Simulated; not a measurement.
# TlCNO: the cost of one run

Method: DFT PBE+D3(BJ), scalar-relativistic, plane waves, PAW.

1 further run of the same task is left out (it didn't finish).

## Step 1: The structure to begin with

Symmetry: Ima2, No. 46, orthorhombic system. Conventional cell: a = 7.403 Å, b = 6.333 Å, c = 6.343 Å, α = 90.00°, β = 90.00°, γ = 90.00°. Around Tl (site symmetry 2) lie 4 N at 3.04 to 3.10 Å and 4 O at 3.07 to 3.12 Å. Around C (site symmetry m) lie 1 N at 1.20 Å and 1 O at 1.23 Å. N (site symmetry m) is surrounded by 1 C at 1.20 Å. Around O (site symmetry m) lie 1 C at 1.23 Å.

Coordinates:

```
Tl C N O
1.0
    -3.70134    3.16663    3.17163
     3.70134   -3.16663    3.17163
     3.70134    3.16663   -3.17163
Tl C N O
2 2 2 2
Cartesian
  0.0000 0.0000 1.5469
  3.7013 0.0000 1.5469
  -1.8507 3.1510 1.6004
  1.8507 3.1822 1.6004
  -1.8507 2.3098 2.4599
  5.5520 0.8569 -0.7118
  1.8507 0.8563 3.9077
  1.8507 2.3104 0.7361
```

Source of the structure: the Materials Project (structure only).

## Step 2: A first look at the start

Contents of input.yaml:

```yaml
crystal:
  lattice:
    - [-3.701344, 3.166629, 3.17163]
    - [3.701344, -3.166629, 3.17163]
    - [3.701344, 3.166629, -3.17163]
  atoms:
    - { symbol: Tl, position: [0.243867, 0.243867, 0.0] }
    - { symbol: Tl, position: [0.243867, 0.743867, 0.5] }
    - { symbol: C, position: [0.749845, 0.002305, 0.24754] }
    - { symbol: C, position: [0.754765, 0.502305, 0.75246] }
    - { symbol: "N", position: [0.752495, 0.13779, 0.114705] }
    - { symbol: "N", position: [0.023085, 0.63779, 0.885295] }
    - { symbol: O, position: [0.75124, 0.866038, 0.385202] }
    - { symbol: O, position: [0.480836, 0.366038, 0.614798] }
basis:
  ecutwfc: 420
kpoints:
  mp_grid: { grid: [4, 4, 4] }
hamiltonian:
  xc: pbe
  dispersion: d3bj
scf:
  occupations: { method: gaussian, width: 0.1 }
output:
  forces: true
  stress: true
  eigenvalues: true
```

The run is started by

```console
$ dft run input.yaml --threads 4 --pin off --max-ram 5120MiB --backend cpu --events-out ev --progress --plain --runs-dir out
```

**Question.** How long does this run take on 4 threads of an x86-64 CPU, shared host, and how much memory does it need?

About 1.1 s, with a peak of 0.5 GiB.
